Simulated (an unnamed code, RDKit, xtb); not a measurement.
# C5H4ClNO: which of the isomers drawn lies lowest?, part 2 of 2

Which of a sample of isomers of C5H4ClNO is the most stable in the gas at 298.15 K, and what are its properties? The sample is small against all isomers, and the most stable one of this formula need not be in it.

xtb, the unnamed code and PySCF; isolated molecules.

### 10 c739a at MP2/def2-TZVPP

Contents of input.yaml:

```yaml
crystal:
  periodic: [false, false, false]
  atoms:
    - {symbol: C, position_ang: [1.834326, -0.088148, 2.513216]}
    - {symbol: C, position_ang: [1.572797, -0.295006, 1.102609]}
    - {symbol: C, position_ang: [0.425176, -0.137779, 0.318315]}
    - {symbol: C, position_ang: [0.793886, -0.496637, -0.994567]}
    - {symbol: C, position_ang: [2.142504, -0.862255, -0.990722]}
    - {symbol: Cl, position_ang: [-0.223098, -0.494290, -2.384597]}
    - {symbol: N, position_ang: [2.586589, -0.731681, 0.284212]}
    - {symbol: O, position_ang: [2.928309, -0.286200, 3.016379]}
    - {symbol: H, position_ang: [0.958731, 0.267916, 3.113160]}
    - {symbol: H, position_ang: [-0.554035, 0.195091, 0.657574]}
    - {symbol: H, position_ang: [2.779131, -1.196123, -1.807361]}
    - {symbol: H, position_ang: [3.519406, -0.914239, 0.643908]}
basis:
  gaussian: {orbitals: def2-TZVPP}
correlation: {method: mp2, frozen_orbitals: {H: 0, "N": 1, O: 1, Cl: 5, C: 1}}
```

Launch:

```console
$ dft run input.yaml --threads 4 --pin off --max-ram 7830MiB --events-out events.jsonl --progress --plain --runs-dir runs
```

Output:

```text
Warning: RAYON_NUM_THREADS=4 ignored (pool sized by the plan → 4); use --threads N
Functional definition: HF
  name "HF"
  exchange = exact_x
  correlation = 0
1946 factors; integrals over basis functions are off by at most 9.5e-4 eV
mean field evaluation 1: about -21235.4309 eV, gradient 4.5e1 eV
mean field evaluation 2: about -21235.9226 eV, gradient 4.5e1 eV
mean field evaluation 4: about -21240.8632 eV, gradient 6.5e0 eV
mean field evaluation 8: about -21241.0093 eV, gradient 6.8e-1 eV
mean field evaluation 16: about -21241.0136 eV, gradient 2.6e-6 eV
mean field -21241.01361798 eV, -780.5928527845 hartree, gradient 2.6e-6 eV, S^2 0.000000; 0 other end points of the search recorded, 0 dependent functions left out; unrestricted orbitals would lower it
12 core orbitals not correlated: weight in the atoms' cores, before any rotation towards them, 1.000 or more for the frozen orbitals, at most 0.000 for the correlated occupied ones
reference -21241.01361798 eV, -780.5928527845 hartree; 21, 21 occupied and 282, 282 virtual orbitals, 1946 factors
second order -38.24854262 eV of doubles, -0.00000000 eV of singles
Total energy: -21279.26216060 eV, -781.9984608001 hartree
```

It took 9.3 s on 4 threads of Arm Neoverse V1, shared host; peak memory 1 GiB.

### 11 c308a at CCSD(T)/def2-SVP

Contents of input.yaml:

```yaml
crystal:
  periodic: [false, false, false]
  atoms:
    - {symbol: C, position_ang: [-1.842022, 1.401989, 0.319384]}
    - {symbol: C, position_ang: [-0.616048, 0.974154, 0.662029]}
    - {symbol: C, position_ang: [0.502909, 0.808207, -0.240094]}
    - {symbol: C, position_ang: [1.806264, 0.394685, -0.101325]}
    - {symbol: C, position_ang: [1.513297, 0.859929, -2.143828]}
    - {symbol: Cl, position_ang: [-0.236510, 0.555873, 2.314712]}
    - {symbol: N, position_ang: [2.428376, 0.436998, -1.330018]}
    - {symbol: O, position_ang: [0.316324, 1.108579, -1.562976]}
    - {symbol: H, position_ang: [-2.048410, 1.655831, -0.722426]}
    - {symbol: H, position_ang: [-2.633529, 1.499869, 1.063357]}
    - {symbol: H, position_ang: [2.316490, 0.075005, 0.805398]}
    - {symbol: H, position_ang: [1.581349, 1.038241, -3.216407]}
basis:
  gaussian:
    orbitals: def2-SVP
correlation:
  method: ccsd_t
  frozen_orbitals: {H: 0, "N": 1, O: 1, Cl: 5, C: 1}
```

Launch:

```console
$ dft run input.yaml --threads 4 --pin off --max-ram 7830MiB --events-out events.jsonl --progress --plain --runs-dir runs
```

Output (excerpt; [...] marks lines left out):

```text
Warning: RAYON_NUM_THREADS=4 ignored (pool sized by the plan → 4); use --threads N
Functional definition: HF
  name "HF"
[...]
1373 factors; integrals over basis functions are off by at most 1.4e-3 eV
[...]
mean field -21226.01345469 eV, -780.0416069513 hartree, gradient 1.3e-6 eV, S^2 0.000000; 0 other end points of the search recorded, 0 dependent functions left out; unrestricted orbitals would lower it
12 core orbitals not correlated: weight in the atoms' cores, before any rotation towards them, 1.000 or more for the frozen orbitals, at most 0.000 for the correlated occupied ones
reference -21226.01345469 eV, -780.0416069513 hartree; 21, 21 occupied and 103, 103 virtual orbitals, 1373 factors
second order -30.58582033 eV of doubles, -0.00000000 eV of singles
cycle   1  -30.63361676 eV  change   -4.8e-2 eV  update   1.4e-1
[...]
cycle  10  -31.71132523 eV  change    4.1e-6 eV  update   2.1e-5
perturbative correction -1.27962784 eV, -0.0470254558 hartree
Total energy: -21259.00440776 eV, -781.2540021144 hartree
```

Run time: 26 s. Hardware: 4 threads of Arm Neoverse V1, shared host; peak memory 1.1 GiB.

For c739a, c308a, c134b the log finds that unrestricted Hartree-Fock orbitals lie lower, a sign to watch the closed-shell reference there.

### 12 Free energies and the winner

Energies in kcal/mol from c739a; G adds the thermal terms to the CCSD(T)/def2-SVP + MP2/def2-TZVPP - MP2/def2-SVP energy. The columns left of the relaxed level are at the tight-binding geometries.

```
label             SMILES     spin  GFN2-xTB  HF/STO-3G  r2SCAN-D4/def2-SVP  r2SCAN-D4/def2-SVP, relaxed  HF/def2-SVP  MP2/def2-SVP  CCSD(T)/def2-SVP + MP2/def2-TZVPP - MP2/def2-SVP     G  share at equilibrium     T1
c739a  O=Cc1cc(Cl)c[nH]1  singlet       0.0        0.0                 0.0                          0.0          0.0           0.0                                               0.0   0.0               100.0 %  0.014
c308a     C=C(Cl)c1cnco1  singlet       5.7        1.6                19.6                         19.1         17.6          20.2                                              14.5  14.1               < 0.1 %  0.013
c134b     N=Cc1ccc(Cl)o1  singlet      17.9       11.6                24.3                         23.8         24.5          25.2                                              19.8  19.5               < 0.1 %  0.013
```

Lowest found: c739a, `O=Cc1cc(Cl)c[nH]1`, a singlet. Bond lengths: C1–C2 1.449 Å, C2–C3 1.399 Å, C3–C4 1.410 Å, C4–C5 1.397 Å, C4–Cl6 1.722 Å, C2–N7 1.374 Å, C5–N7 1.356 Å, C1–O8 1.220 Å, C1–H9 1.120 Å, C3–H10 1.088 Å, C5–H11 1.088 Å, N7–H12 1.016 Å. Some angles: C1–C2–C3 132.7°, C1–C2–N7 119.5°, C3–C2–N7 107.9°, C2–C1–O8 122.7°, C2–C3–C4 106.2°, C3–C4–C5 108.4°, C3–C4–Cl6 126.6°, C5–C4–Cl6 124.9°, C4–C5–N7 107.1°, C2–N7–C5 110.4°.

```xyz
12

C     1.8343   -0.0881    2.5132
C     1.5728   -0.2950    1.1026
C     0.4252   -0.1378    0.3183
C     0.7939   -0.4966   -0.9946
C     2.1425   -0.8623   -0.9907
Cl   -0.2231   -0.4943   -2.3846
N     2.5866   -0.7317    0.2842
O     2.9283   -0.2862    3.0164
H     0.9587    0.2679    3.1132
H    -0.5540    0.1951    0.6576
H     2.7791   -1.1961   -1.8074
H     3.5194   -0.9142    0.6439
```

### 13 What came out

The summary covers parts 1 to 2.

| quantity | value |
| --- | --- |
| lowest structure found | O=Cc1cc(Cl)c[nH]1, singlet |
| next finalist | C=C(Cl)c1cnco1, singlet, 14.1 kcal/mol higher in G |
| share at equilibrium, among the finalists | 100.0 % |
| funnel | 24 starts, 24 minima at GFN2-xTB, 12 screening runs, 3 relaxed, 3 ranked |

In words: The search ends on `O=Cc1cc(Cl)c[nH]1`. The margin of 14.1 kcal/mol over the next finalist is beyond the usual error of the last level; it says nothing of structures that weren't ranked. GFN2-xTB, HF/STO-3G, r2SCAN-D4/def2-SVP, r2SCAN-D4/def2-SVP, relaxed, HF/def2-SVP and MP2/def2-SVP already put its bonding pattern lowest among the structures in one piece. The search is not exhaustive (a finite list of starts, one conformer a finalist), so a lower isomer can't be ruled out. Only 14 drawn patterns were tried, so whole families of isomers are missing, and the result ranks this sample alone. The lowest isomer need not be the one that is made and kept in a bottle, which depends on barriers.
